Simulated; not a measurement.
**NaVN2: what a guessed cell relaxes into**

Where does this trial cell of NaVN2 go when cell and atoms are let free?

Method: DFT PBE, scalar-relativistic, plane waves, PAW.

## (1) Starting point

It takes space group P4/mmm (No. 123, tetragonal). Conventional cell: a = 4.059 Å, b = 4.059 Å, c = 3.126 Å, α = 90.00°, β = 90.00°, γ = 90.00°. Na (site symmetry 4/mmm) is surrounded by 8 N at 2.56 Å. V (site symmetry 4/mmm) is surrounded by 4 N at 2.03 Å. N (site symmetry mmm) is surrounded by 2 V at 2.03 Å and 4 Na at 2.56 Å.

Coordinates:

```cif
data_structure
_symmetry_space_group_name_H-M 'P4/mmm'
_symmetry_Int_Tables_number 123
_cell_length_a 4.0590
_cell_length_b 4.0590
_cell_length_c 3.1264
_cell_angle_alpha 90.000
_cell_angle_beta 90.000
_cell_angle_gamma 90.000
_cell_volume 51.51
loop_
_atom_site_label
_atom_site_type_symbol
_atom_site_symmetry_multiplicity
_atom_site_Wyckoff_symbol
_atom_site_fract_x
_atom_site_fract_y
_atom_site_fract_z
_atom_site_occupancy
Na1 Na 1 d 0.50000 0.50000 0.50000 1
V1 V 1 a 0.00000 0.00000 0.00000 1
N1 N 2 f 0.50000 0.00000 0.00000 1
```

The cell is invented: perovskite family, infinite layers (P4/mmm, No. 123). Lengths come from tabulated atomic sizes and are only a guess.

## (2) A first look at the guess

input.yaml reads:

```yaml
crystal:
  lattice:
    - [4.059, 0.0, 0.0]
    - [0.0, 4.059, 0.0]
    - [0.0, 0.0, 3.12642272]
  atoms:
    - { symbol: Na, position: [0.5, 0.5, 0.5] }
    - { symbol: V, position: [0.0, 0.0, 0.0], spin: 2.0 }
    - { symbol: "N", position: [0.5, 0.0, 0.0] }
    - { symbol: "N", position: [0.0, 0.5, 0.0] }
basis:
  ecutwfc: 420
kpoints:
  mp_grid: { grid: [4, 4, 6] }
hamiltonian:
  xc: pbe
scf:
  occupations: { method: gaussian, width: 0.1 }
  lower_state_search: "off"
output:
  forces: true
  stress: true
  eigenvalues: true
  populations: true
magnetization:
  spin_polarized: true
```

Started as:

```sh
$ dft run input.yaml --threads 1 --pin off --max-ram 2048MiB --backend cpu --events-out ev --progress --plain --runs-dir out
```

Standard output (excerpt; [...] marks lines left out):

```text
Warning: RAYON_NUM_THREADS=1 ignored (pool sized by the plan → 1); use --threads N
[...]
Pseudopotentials: kind: paw
Pseudopotential: Na, paw, valence charge 9, recommended cutoff 420 eV (normal), Na.paw
Pseudopotential: V, paw, valence charge 13, recommended cutoff 420 eV (normal), V.paw
Pseudopotential: N, paw, valence charge 5, recommended cutoff 420 eV (normal), N.paw
Functional definition: PBE
[...]
Crystal: 4 atoms, lattice volume = 51.509 Å³
Basis set: ecut = 420 eV, 995 PW (Γ), exchange–correlation on 60×60×48 points (8 copies of the dense FFT grid, shifted against one another)
Bands: 21, of which v1, the nominal top of the filled ones, is band 16 counted from 1 (15 counted from 0)
Symmetry: 16 space group operations
Space group: P4/mmm (ITA 123), of the structure as read, at distance tolerance 3.7e-5 Å
Magnetic group: BNS 123.339 (UNI 999), of the structure as read, at distance tolerance 3.7e-5 Å
k-points: 24 of 96
[...]
Starting moments: Σ|m| = 2 μB on 1 of 4 sites
[...]
SCF iter   1: F=—  HF=-5166.116385 eV  |F-HF|=—  |Δ(HF+E_count)|=         —  Δρ=5.38e-2 (↑5.38e-2 ↓5.24e-2)  dr2=1.06e0  dr2_m=9.17e-1  M=0.922 μB ∫|m|=1.349 μB  β_m=0.30  ethr=3.10e-3  ⟨swp⟩=4.1  Hψ=3640  notcnv=0
[...]
spin=Collinear: Kerker preconditioning applied to the charge; magnetization (m = ρ↑ − ρ↓) channel mixes plain (no charge-response kernel on spin).
[...]
SCF iter  19: F=-5166.223509 eV  HF=-5166.223509 eV  |F-HF|=3.62e-8  |Δ(HF+E_count)|=   3.38e-8  Δρ=5.40e-6 (↑5.40e-6 ↓3.61e-6)  dr2=5.08e-8  dr2_m=1.20e-9  M=-0.520 μB ∫|m|=1.927 μB  ethr=3.13e-10  ⟨swp⟩=3.6  Hψ=3731  notcnv=0
[...]
SCF converged after 19 iterations
Magnetization: -0.5197 μB (15.7402 up, 16.2598 down)
Absolute magnetization: 1.9270 μB (∫|ρ↑−ρ↓|, with the PAW one-centre terms)
Spin contamination: 0.3438 ħ² per cell (⟨S²⟩ above its minimum at these occupations)
Per-site moments (μB) at R_I (Å): [(-0.007897548255189912, 1.0567167982253152), (0.5101703561835459, 0.8371687500000001), (-0.4938615315842365, 0.8371687500000001), (-0.4938615315842367, 0.8371687500000001)]
Free energy (F): -5166.223509 eV
[...]
E sigma→0 (E₀):  -5166.219446 eV
Entropy (-TS):   -0.008126 eV (-2.031 meV/atom)
Fermi energy:    7.060384 eV
[...]
--- Forces (eV/Å), atoms counted from 1 ---
  atom   1  Na     0.00000000     0.00000000     0.00000000
  atom   2  V     -0.00000000     0.00000000     0.00000000
  atom   3  N      0.00000000     0.00000000     0.00000000
  atom   4  N      0.00000000     0.00000000     0.00000000
[...]
--- Stress (GPa, compression-positive) ---
      -24.725888       0.000000       0.000000
        0.000000     -24.725888       0.000000
        0.000000       0.000000       2.864896
  P = ⅓ Tr σ = -15.5290 GPa (-155.290 kbar)
--- Band table (eV; the first three rows and the last of 48) ---
[... band rows left out ...]
[...]
--- Löwdin populations: 4 sites ---
  site symbol       q [e]    m [muB]
     0     Na      8.3038     0.0091
     1      V     12.0506     0.7638
     2      N      5.7652    -0.6513
     3      N      5.7652    -0.6513
  spilling = 0.003601 (of n_electrons = 32.000000)
```

Wall time 6.2 s (1 thread of Intel Xeon Platinum 8259CL at 2.50GHz (Skylake/Cascade Lake), shared host); peak memory 0.46 GiB.

By site:

```
atom  moment in the atom's sphere (μB)  Löwdin electrons
 Na1                             -0.01              8.30
  V2                              0.51             12.05
  N3                             -0.49              5.77
  N4                             -0.49              5.77
```

Read-out: pressure -15.5 GPa, largest force 0.00 eV/Å, gap on this mesh none (metal). A cheap, loose relaxation comes first.

## (3) Rough relaxation on the coarse mesh

Changes to input.yaml since step 2:

```diff
@@ -26 +26,6 @@
   spin_polarized: true
+relax:
+  adjacent_minimum: "off"
+  f_tol: 0.04
+  max_steps: 70
+  cell: { stress_tol: 0.4 }
```

Started as:

```sh
$ dft run input.yaml --threads 1 --pin off --max-ram 2048MiB --backend cpu --events-out ev --progress --plain --runs-dir out
```

Standard output:

```text
Warning: RAYON_NUM_THREADS=1 ignored (pool sized by the plan → 1); use --threads N
Engine: dft, x86_64-unknown-linux-gnu
Pseudopotentials: kind: paw
Pseudopotential: Na, paw, valence charge 9, recommended cutoff 420 eV (normal), Na.paw
Pseudopotential: V, paw, valence charge 13, recommended cutoff 420 eV (normal), V.paw
Pseudopotential: N, paw, valence charge 5, recommended cutoff 420 eV (normal), N.paw
Functional definition: PBE
  parameter kappa = 0.804
  parameter beta = 0.06672455060314922
  exchange = pbe_x(kappa = kappa, mu = beta*pi^2/3)
  correlation = pbe_c(beta = beta)
Crystal: 4 atoms, lattice volume = 51.509 Å³
Basis set: ecut = 420 eV, 995 PW (Γ), exchange–correlation on 60×60×48 points (8 copies of the dense FFT grid, shifted against one another)
Bands: 21, of which v1, the nominal top of the filled ones, is band 16 counted from 1 (15 counted from 0)
Symmetry: 16 space group operations
Space group: P4/mmm (ITA 123), of the structure as read, at distance tolerance 3.7e-5 Å
Magnetic group: BNS 123.339 (UNI 999), of the structure as read, at distance tolerance 3.7e-5 Å
k-points: 24 of 96
Non-local potential: Na, projectors of the file, l = 0: 3, l = 1: 2, l = 2: 1
Non-local potential: V, projectors of the file, l = 0: 3, l = 1: 2, l = 2: 3, l = 3: 1
Non-local potential: N, projectors of the file, l = 0: 2, l = 1: 2, l = 2: 1
PAW form: soft (Blöchl's): semilocal exchange-correlation on the pseudo side does not see the compensation charge
PAW one-centre angular grid: Na, 110 points (default); XC on 64 Gauss nodes
PAW one-centre angular grid: V, 590 points (default); XC on 64 Gauss nodes
PAW one-centre angular grid: N, 110 points (default); XC on 64 Gauss nodes
Initial density: superposition of atomic densities (chi_scale 0.1, normalization cell, long waves kept (reshape's long-wave potential 0.00 eV rms))
Starting moments: Σ|m| = 2 μB on 1 of 4 sites
Initial wavefunctions: pseudopotential atomic-orbital guess
Functional: x = pbe(κ = 0.804, μ = 0.2195149727645171), c = pbe(β = 0.06672455060314922)
SCF iter   1: F=—  HF=-5166.116385 eV  |F-HF|=—  |Δ(HF+E_count)|=         —  Δρ=5.38e-2 (↑5.38e-2 ↓5.24e-2)  dr2=1.06e0  dr2_m=9.17e-1  M=0.922 μB ∫|m|=1.349 μB  β_m=0.30  ethr=3.10e-3  ⟨swp⟩=4.1  Hψ=3640  notcnv=0
preconditioner: auto → Kerker (q_TF=auto, 2.520 Å⁻¹)  [metal: Δε(μ)=0.010 eV  Ē_g=7.080 eV  σ=0.100 eV  W_gap=0.05  n_scr=10 (ndim 8)  ℏωp=20.7 eV  f_vac=0.000  D(μ)=5.75/eV (n_scr^D=76)]
spin=Collinear: Kerker preconditioning applied to the charge; magnetization (m = ρ↑ − ρ↓) channel mixes plain (no charge-response kernel on spin).
SCF iter   2: F=—  HF=-5166.061546 eV  |F-HF|=—  |Δ(HF+E_count)|=   5.48e-2  Δρ=3.96e-2 (↑3.96e-2 ↓3.90e-2)  dr2=5.84e-1  dr2_m=5.26e-1  M=0.831 μB ∫|m|=1.341 μB  β_m=0.30  ethr=3.10e-3  ⟨swp⟩=2.0  Hψ=1545  notcnv=0  defer=18
SCF iter   3: F=—  HF=-5165.971255 eV  |F-HF|=—  |Δ(HF+E_count)|=   9.03e-2  Δρ=2.70e-2 (↑2.32e-2 ↓2.70e-2)  dr2=4.93e-2  dr2_m=2.81e-1  M=0.781 μB ∫|m|=1.382 μB  β_m=0.30  ethr=1.82e-3  ⟨swp⟩=2.0  Hψ=1924  notcnv=0  defer=18
SCF iter   4: F=—  HF=-5166.020222 eV  |F-HF|=—  |Δ(HF+E_count)|=   4.90e-2  Δρ=3.17e-2 (↑3.17e-2 ↓2.01e-2)  dr2=3.42e-1  dr2_m=2.78e-1  M=0.531 μB ∫|m|=1.305 μB  β_m=0.30  ethr=1.54e-4  ⟨swp⟩=2.0  Hψ=2107  notcnv=0  defer=20
SCF iter   5: F=—  HF=-5166.044350 eV  |F-HF|=—  |Δ(HF+E_count)|=   2.41e-2  Δρ=2.30e-2 (↑2.30e-2 ↓1.69e-2)  dr2=1.47e-1  dr2_m=1.68e-1  M=0.411 μB ∫|m|=1.374 μB  β_m=0.30  ethr=1.54e-4  ⟨swp⟩=1.5  Hψ=1234  notcnv=0  defer=21
SCF iter   6: F=—  HF=-5166.068691 eV  |F-HF|=—  |Δ(HF+E_count)|=   2.43e-2  Δρ=1.74e-2 (↑1.47e-2 ↓1.74e-2)  dr2=6.28e-2  dr2_m=1.12e-1  M=0.271 μB ∫|m|=1.444 μB  β_m=0.30  ethr=1.54e-4  ⟨swp⟩=2.1  Hψ=1492  notcnv=0  defer=21
SCF iter   7: F=—  HF=-5166.092015 eV  |F-HF|=—  |Δ(HF+E_count)|=   2.33e-2  Δρ=1.63e-2 (↑1.63e-2 ↓1.61e-2)  dr2=2.59e-3  dr2_m=1.23e-1  M=0.035 μB ∫|m|=1.505 μB  β_m=0.30  ethr=1.54e-4  ⟨swp⟩=1.1  Hψ=1166  notcnv=0  defer=20
SCF iter   8: F=—  HF=-5166.122468 eV  |F-HF|=—  |Δ(HF+E_count)|=   3.05e-2  Δρ=1.58e-2 (↑1.55e-2 ↓1.58e-2)  dr2=7.37e-4  dr2_m=1.15e-1  M=-0.154 μB ∫|m|=1.584 μB  β_m=0.30  ethr=8.10e-6  ⟨swp⟩=2.0  Hψ=1736  notcnv=0  defer=19
SCF iter   9: F=—  HF=-5166.153525 eV  |F-HF|=—  |Δ(HF+E_count)|=   3.11e-2  Δρ=1.43e-2 (↑1.39e-2 ↓1.43e-2)  dr2=1.79e-3  dr2_m=9.34e-2  M=-0.279 μB ∫|m|=1.628 μB  β_m=0.30  ethr=2.30e-6  ⟨swp⟩=2.5  Hψ=1802  notcnv=0  defer=18
Mixer restart at iter 9: flushing history
spin-set hold released at iteration 9 (site moments contracting): the magnetisation degrees of freedom join the quasi-Newton model from the next iteration; the mixer history was flushed
SCF iter  10: F=—  HF=-5166.178041 eV  |F-HF|=—  |Δ(HF+E_count)|=   2.45e-2  Δρ=1.17e-2 (↑1.10e-2 ↓1.17e-2)  dr2=7.99e-4  dr2_m=6.03e-2  M=-0.331 μB ∫|m|=1.648 μB  β_m=0.57  ethr=2.30e-6  ⟨swp⟩=2.0  Hψ=1535  notcnv=0  defer=18
SCF iter  11: F=—  HF=-5166.224469 eV  |F-HF|=—  |Δ(HF+E_count)|=   4.64e-2  Δρ=5.42e-3 (↑5.17e-3 ↓5.42e-3)  dr2=5.68e-2  dr2_m=3.27e-3  M=-0.508 μB ∫|m|=1.723 μB  β_m=0.46  ethr=2.30e-6  ⟨swp⟩=2.9  Hψ=2131  notcnv=0  defer=18
SCF iter  12: F=—  HF=-5166.221628 eV  |F-HF|=—  |Δ(HF+E_count)|=   2.84e-3  Δρ=3.19e-3 (↑3.19e-3 ↓1.43e-3)  dr2=2.52e-3  dr2_m=2.38e-3  M=-0.498 μB ∫|m|=1.780 μB  β_m=0.73  ethr=2.30e-6  ⟨swp⟩=2.1  Hψ=2136  notcnv=0  defer=18
SCF iter  13: F=—  HF=-5166.222354 eV  |F-HF|=—  |Δ(HF+E_count)|=   7.26e-4  Δρ=1.49e-3 (↑1.49e-3 ↓1.01e-3)  dr2=3.10e-4  dr2_m=7.01e-4  M=-0.495 μB ∫|m|=1.797 μB  β_m=0.87  ethr=2.30e-6  ⟨swp⟩=1.8  Hψ=1387  notcnv=0  defer=16
SCF iter  14: F=—  HF=-5166.223202 eV  |F-HF|=—  |Δ(HF+E_count)|=   8.48e-4  Δρ=1.13e-3 (↑1.13e-3 ↓2.64e-4)  dr2=6.54e-4  dr2_m=2.00e-4  M=-0.509 μB ∫|m|=1.863 μB  β_m=0.93  ethr=9.70e-7  ⟨swp⟩=2.0  Hψ=1377  notcnv=0  defer=16
SCF iter  15: F=—  HF=-5166.223397 eV  |F-HF|=—  |Δ(HF+E_count)|=   1.95e-4  Δρ=6.03e-4 (↑6.03e-4 ↓2.32e-4)  dr2=2.82e-4  dr2_m=5.54e-5  M=-0.521 μB ∫|m|=1.912 μB  β_m=0.97  ethr=9.70e-7  ⟨swp⟩=2.0  Hψ=1383  notcnv=0  defer=16
SCF iter  16: F=—  HF=-5166.223402 eV  |F-HF|=—  |Δ(HF+E_count)|=   5.59e-6  Δρ=1.11e-4 (↑1.11e-4 ↓6.19e-5)  dr2=4.45e-6  dr2_m=1.96e-6  M=-0.522 μB ∫|m|=1.928 μB  β_m=0.98  ethr=8.82e-7  ⟨swp⟩=1.5  Hψ=1122  notcnv=0  defer=16
SCF iter  17: F=—  HF=-5166.223508 eV  |F-HF|=—  |Δ(HF+E_count)|=   1.06e-4  Δρ=4.29e-5 (↑4.29e-5 ↓2.96e-5)  dr2=1.15e-6  dr2_m=2.37e-7  M=-0.520 μB ∫|m|=1.926 μB  β_m=0.99  ethr=1.39e-8  ⟨swp⟩=2.0  Hψ=1731  notcnv=0  defer=16
SCF iter  18: F=—  HF=-5166.223509 eV  |F-HF|=—  |Δ(HF+E_count)|=   4.58e-7  Δρ=2.28e-5 (↑2.28e-5 ↓9.58e-6)  dr2=4.37e-7  dr2_m=5.65e-8  M=-0.520 μB ∫|m|=1.926 μB  β_m=0.96  ethr=3.60e-9  ⟨swp⟩=2.0  Hψ=1705  notcnv=0  defer=16
SCF iter  19: F=-5166.223509 eV  HF=-5166.223509 eV  |F-HF|=3.62e-8  |Δ(HF+E_count)|=   3.38e-8  Δρ=5.40e-6 (↑5.40e-6 ↓3.61e-6)  dr2=5.08e-8  dr2_m=1.20e-9  M=-0.520 μB ∫|m|=1.927 μB  ethr=3.13e-10  ⟨swp⟩=3.6  Hψ=3731  notcnv=0
SCF 1 converged in 19 iterations: F = -5166.223509 eV  dr2 = 5.08e-8
relax step   1: F+E_penalty+E_count = -5166.22350854 eV  Δ(F+E_penalty+E_count) = +0.000e0 eV  max|allowed force component| = 3.224e-29 eV/Å  Δτ_max = 0.0000 Å  P = -15.529 GPa  Ω = 51.509 Å³  (19 SCF iters, dr2 threshold 1.00e-7 eV, accepted)
[... from here on, the SCF cycles and remarks between the steps are left out ...]
relax step   2: F+E_penalty+E_count = -5166.76972167 eV  Δ(F+E_penalty+E_count) = -5.462e-1 eV  max|allowed force component| = 3.244e-29 eV/Å  Δτ_max = 0.0000 Å  P = -5.896 GPa  Ω = 49.298 Å³  energy of the carried Pulay correction = +5.933e-3 eV  (15 SCF iters, dr2 threshold 4.00e-7 eV, accepted)
relax step   3: F+E_penalty+E_count = -5166.84137539 eV  Δ(F+E_penalty+E_count) = -7.165e-2 eV  max|allowed force component| = 3.698e-30 eV/Å  Δτ_max = 0.0000 Å  P = +4.205 GPa  Ω = 48.193 Å³  energy of the carried Pulay correction = +9.237e-3 eV  (12 SCF iters, dr2 threshold 4.00e-7 eV, accepted)
relax step   4: F+E_penalty+E_count = -5166.85672871 eV  Δ(F+E_penalty+E_count) = -1.535e-2 eV  max|allowed force component| = 4.980e-30 eV/Å  Δτ_max = 0.0000 Å  P = -0.309 GPa  Ω = 49.128 Å³  energy of the carried Pulay correction = +6.838e-3 eV  (10 SCF iters, dr2 threshold 4.00e-7 eV, accepted)
relax step   5: F+E_penalty+E_count = -5166.85701881 eV  Δ(F+E_penalty+E_count) = -2.901e-4 eV  max|allowed force component| = 8.332e-30 eV/Å  Δτ_max = 0.0000 Å  P = -0.004 GPa  Ω = 49.174 Å³  energy of the carried Pulay correction = +6.768e-3 eV  (10 SCF iters, dr2 threshold 4.00e-7 eV, accepted)
relax step   6: F+E_penalty+E_count = -5166.86616843 eV  Δ(F+E_penalty+E_count) = -9.150e-3 eV  max|allowed force component| = 1.321e-29 eV/Å  Δτ_max = 0.0000 Å  P = +0.212 GPa  Ω = 49.174 Å³  stress off target by 1.02e0 GPa  SCF on the basis re-selected at this cell (its energy is not comparable with the rows above)  (9 SCF iters)
relax step   7: F+E_penalty+E_count = -5166.86734825 eV  Δ(F+E_penalty+E_count) = -1.180e-3 eV  max|allowed force component| = 7.849e-29 eV/Å  Δτ_max = 0.0000 Å  P = +0.083 GPa  Ω = 49.620 Å³  energy of the carried Pulay correction = -1.028e-3 eV  (9 SCF iters, dr2 threshold 4.00e-7 eV, accepted)
relax step   8: F+E_penalty+E_count = -5166.86851381 eV  Δ(F+E_penalty+E_count) = -1.166e-3 eV  max|allowed force component| = 6.124e-29 eV/Å  Δτ_max = 0.0000 Å  P = +0.118 GPa  Ω = 49.620 Å³  stress off target by 3.11e-1 GPa  SCF on the basis re-selected at this cell (its energy is not comparable with the rows above)  (5 SCF iters)
basis re-selected at this cell: Δ(F+E_penalty+E_count) = -1.166e-3 eV, ΔP = +0.034 GPa vs the last step (what re-selecting the basis moved, of the pressure what is left beyond the Pulay correction that the steps carried, after the strain that the cell walked since its last selection, with what the two solves' SCF thresholds leave and, on support functions, any second-order correction that the steps lacked; it is no measure of the basis error at this ecutwfc). This SCF's stress stands 3.11e-1 GPa from its target on what of the cell is left free (relax.cell.stress_tol is 4.00e-1 GPa) and its largest allowed force component is 6.12e-29 eV/Å (relax.f_tol is 4.00e-2 eV/Å): within both
SCF converged after 5 iterations
Magnetization: -0.3099 μB (15.8451 up, 16.1549 down)
Absolute magnetization: 0.6270 μB (∫|ρ↑−ρ↓|, with the PAW one-centre terms)
Spin contamination: 0.0750 ħ² per cell (⟨S²⟩ above its minimum at these occupations)
Per-site moments (μB) at R_I (Å): [(-0.002285183117207425, 1.0581717073559485), (0.11099026020746959, 0.7806631310154295), (-0.1812909971611609, 0.7806631310154295), (-0.18129099716116076, 0.7806631310154295)]
Free energy (F): -5166.868514 eV
Harris-Foulkes:  -5166.868514 eV  (|F-HF|=2.81e-10)
Internal energy: -5166.854031 eV  (E = F + TS)
E sigma→0 (E₀):  -5166.861272 eV
Entropy (-TS):   -0.014483 eV (-3.621 meV/atom)
Fermi energy:    7.749602 eV
--- Per-component energies (eV) ---
  E_band       = -430.324940
  E_kinetic    = 710.969840
  E_local      = -2812.259974  (includes V_loc(G=0)·N_el)
  E_nonlocal   = 158.261571
  E_hartree    = 1074.171072
  E_xc         = -287.873996
  E_vxc        = -365.767308  (∫ρ·V_xc dr)
  E_paw        = -1626.570923  (= ΣΔE_a)
  E_vpaw       = -269.872815  (= ΣTr[D̂ρ^β])
  E_aug_tail   = 0.000306  (compensation charges beyond the density's cutoff)
  E_ewald      = -2383.551928
  E_smearing   = -0.014483  (= −TS)
  E_closure    = -0.000000  (closes the sum)
  Σ components = -5166.868514   (vs F -5166.868514, Δ=0.00e0)
--- Forces (eV/Å), atoms counted from 1 ---
  atom   1  Na    -0.00000000    -0.00000000    -0.00000000
  atom   2  V     -0.00000000    -0.00000000    -0.00000000
  atom   3  N     -0.00000000    -0.00000000    -0.00000000
  atom   4  N     -0.00000000     0.00000000    -0.00000000
  max |Σ_I F_I| component: 1.08e-28 eV/Å
--- Stress (GPa, compression-positive) ---
        0.020726       0.000000      -0.000000
        0.000000       0.020726      -0.000000
       -0.000000      -0.000000       0.311179
  P = ⅓ Tr σ = 0.1175 GPa (1.175 kbar)
--- Band table (eV; the first three rows and the last of 48) ---
  k-point 0 ↑: bands = ["-56.9287", "-42.6064", "-30.7900", "-30.7900", "-30.7199", "-14.5427", "-14.5427", "-14.5078", "-6.6039", "-4.9454", "5.2307", "5.2307", "6.2517", "6.4630", "7.8488", "7.9220", "8.2350", "8.2350", "8.3806", "8.3806", "10.9749"]
  k-point 1 ↑: bands = ["-56.9282", "-42.6059", "-30.7894", "-30.7894", "-30.7271", "-14.5409", "-14.5409", "-14.5263", "-6.5125", "-4.9073", "5.1074", "5.2760", "5.2760", "7.5440", "7.5534", "7.9405", "8.1006", "8.1006", "8.3984", "8.3984", "10.9977"]
  k-point 2 ↑: bands = ["-56.9273", "-42.6048", "-30.7881", "-30.7881", "-30.7416", "-14.5629", "-14.5372", "-14.5372", "-6.3218", "-4.8292", "4.0815", "5.3777", "5.3777", "6.9924", "7.8367", "7.8367", "7.9777", "8.4210", "8.4210", "8.6168", "11.0302"]
  k-point 23 ↓: bands = ["-56.7747", "-42.6036", "-30.6622", "-30.6622", "-30.5898", "-14.5587", "-14.5587", "-14.5575", "-4.8200", "-4.8200", "2.6107", "2.7904", "3.0925", "4.1088", "4.1088", "8.7354", "9.9262", "10.7098", "10.7098", "10.9813", "11.1394"]
--- Relaxed structure (6 steps of the walk, 6 accepted, 2 SCFs on fresh bases) ---
  F+E_penalty+E_count = -5166.86851381 eV   max|allowed force component| = 6.124e-29 eV/Å   (the final SCF, on the basis selected at the relaxed cell)
  cell:  # Å, volume = 49.6198 Å³
    - [3.7850333624990524, 1.2868769727954892e-33, 0.0]
    - [1.2868769727954892e-33, 3.7850333624990524, 0.0]
    - [0.0, 0.0, 3.4635033267907165]
  atoms:
    - { symbol: Na, position: [0.49999999999999994, 0.49999999999999994, 0.5] }
    - { symbol: V, position: [-9.49894424906899e-36, 4.749472124534495e-37, 0.0] }
    - { symbol: N, position: [0.49999999999999994, 2.5600813159076274e-36, 0.0] }
    - { symbol: N, position: [2.7570106479005095e-35, 0.49999999999999994, 0.0] }
--- Löwdin populations: 4 sites ---
  site symbol       q [e]    m [muB]
     0     Na      8.3013     0.0026
     1      V     12.0705     0.1762
     2      N      5.7588    -0.2458
     3      N      5.7588    -0.2458
  spilling = 0.003454 (of n_electrons = 32.000000)
```

Run time: 35 s. Hardware: 1 thread of Intel Xeon Platinum 8259CL at 2.50GHz (Skylake/Cascade Lake), shared host; peak memory 0.48 GiB.

Relaxation path:

```csv
step,energy from step 1 (eV/cell),largest force component (eV/Å),pressure (GPa),volume (Å³)
1,0.0000,0.0000,-15.53,51.51
2,-0.5462,0.0000,-5.90,49.30
3,-0.6179,0.0000,4.20,48.19
4,-0.6332,0.0000,-0.31,49.13
5,-0.6335,0.0000,0.00,49.17
6,-0.6427,0.0000,0.21,49.17
7,-0.6438,0.0000,0.08,49.62
8,-0.6450,0.0000,0.12,49.62
```

Step 1 is the start. Steps 6, 8 each repeat the geometry before them on a plane-wave basis chosen anew, so the energy can jump there without any move.

|  | before | after | change |
| --- | --- | --- | --- |
| a (Å) | 4.059 | 3.785 | -6.7 % |
| b (Å) | 4.059 | 3.785 | -6.7 % |
| c (Å) | 3.126 | 3.464 | +10.8 % |
| volume (Å³/atom) | 12.88 | 12.40 | -3.7 % |
| shortest distance (Å) | 2.030 | 1.893 | -6.7 % |
| space group (0.01 Å) | P4/mmm | P4/mmm | same |

The run keeps the 16 symmetry operations of the start, so it could not have lowered the symmetry.

Per atom:

```
atom  moment in the atom's sphere (μB)  Löwdin electrons
 Na1                              0.00              8.30
  V2                              0.11             12.07
  N3                             -0.18              5.76
  N4                             -0.18              5.76
```

(Part 1 of 2 ends here.)
